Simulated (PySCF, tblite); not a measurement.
# C5H10AsN: geometry, infrared bands and NMR shifts

Wanted: the infrared bands and NMR shifts of C5H10AsN (`C[AsH][C@@H](C)CC#N`), by calculation.

Computed with tblite 0.8.0 and PySCF 2.14.0, with density-fitted response routines of our own, on a single molecule in the gas phase. Atoms are numbered from 0 throughout.

## 1. Starting geometry

17 atoms, charge 0, multiplicity 1; geometry from: force field or distance geometry start.

Bonds of the start (Å): C0–As1 2.00, As1–C2 1.95, C2–C3 1.53, C2–C4 1.50, C4–C5 1.48, C5–N6 1.17, C0–H7 1.13, C0–H8 1.11, C0–H9 1.08, As1–H10 1.55, C2–H11 1.11, C3–H12 1.12, C3–H13 1.11, C3–H14 1.11, C4–H15 1.12, C4–H16 1.11.

## 2. Geometry optimisation with GFN2-xTB

The job: settings as JSON, then the geometry in Å.

```
{"job": {"kind": "relax", "xc": "GFN2-xTB", "basis": "xTB"}, "charge": 0, "multiplicity": 1}
C      2.771100    -0.483800     0.249100
As     1.360900     0.377800    -0.883600
C     -0.327400     0.012900     0.030200
C     -0.767300     1.228800     0.845700
C     -1.454600    -0.407900    -0.866500
C     -2.666600    -0.635800    -0.046800
N     -3.624400    -0.828300     0.599400
H      2.405200    -0.501500     1.313400
H      2.910800    -1.552100    -0.033600
H      3.690100     0.083800     0.246500
H      1.417900    -0.125200    -2.351100
H     -0.174300    -0.822100     0.739900
H     -1.088100     0.926500     1.876500
H     -1.580900     1.777900     0.333800
H      0.111100     1.898200     0.965400
H     -1.736200     0.399900    -1.594900
H     -1.254300    -1.337200    -1.433300
```

Launch:

```
$ OMP_NUM_THREADS=1 python probes_run.py task.json out
```

The driver reads the jobs from task.json and runs them one after another.

**Question.** This job is followed by: GFN2-xTB harmonic vibrations, gas phase; GIAO PBE0/pcSseg-1 NMR shielding, non-relativistic, gas phase. Predict these results of the whole session: strongest single infrared mode (GFN2-xTB); zero-point energy (GFN2-xTB); 13C shifts against TMS (PBE0/pcSseg-1); 1H shifts against TMS (PBE0/pcSseg-1, means over atoms taken as alike); 75As shifts against AsH3 (PBE0/pcSseg-1); 15N shifts against NH3 (PBE0/pcSseg-1).

The runs gave:

| quantity | value |
| --- | --- |
| strongest single infrared mode (GFN2-xTB) | 1868 cm⁻¹, 780 km/mol |
| zero-point energy (GFN2-xTB) | 84.0 kcal/mol |
| 13C shifts against TMS (PBE0/pcSseg-1) | 123.5, 37.3, 24.7, 19.7, 6.7 ppm |
| 1H shifts against TMS (PBE0/pcSseg-1, means over atoms taken as alike) | 3.59, 2.46, 2.19, 2.06, 1.40, 1.21 ppm |
| 75As shifts against AsH3 (PBE0/pcSseg-1) | 489 ppm |
| 15N shifts against NH3 (PBE0/pcSseg-1) | 300.4 ppm |

The optimisation took 132 steps and gained 1.112 eV; among the close pairs (by a distance rule), As1–C2 changed most, from 1.954 to 2.009 Å. No mode is imaginary among the 45: a minimum at this level. The strongest single mode, at 1868 cm⁻¹, moves mainly H10. Unscaled tight-binding wavenumbers are off by several per cent, some by more. Its intensities can rank the bands wrongly. C5 (nitrile carbon) lies farthest downfield among carbon, at 123.5 ppm; typical of a nitrile. At PBE0/pcSseg-1: Shielding is most anisotropic at N6 (span 500 ppm, paramagnetic term -373 ppm). Spin-orbit coupling is left out, which matters for shieldings and couplings at and beside the heavy atoms.

Wall-clock, with 17 atoms in the input: PBE0/pcSseg-1 NMR shielding in PySCF, 36 s, on one thread of Arm Neoverse V1. The hosts were shared with other jobs, which can slow a run.
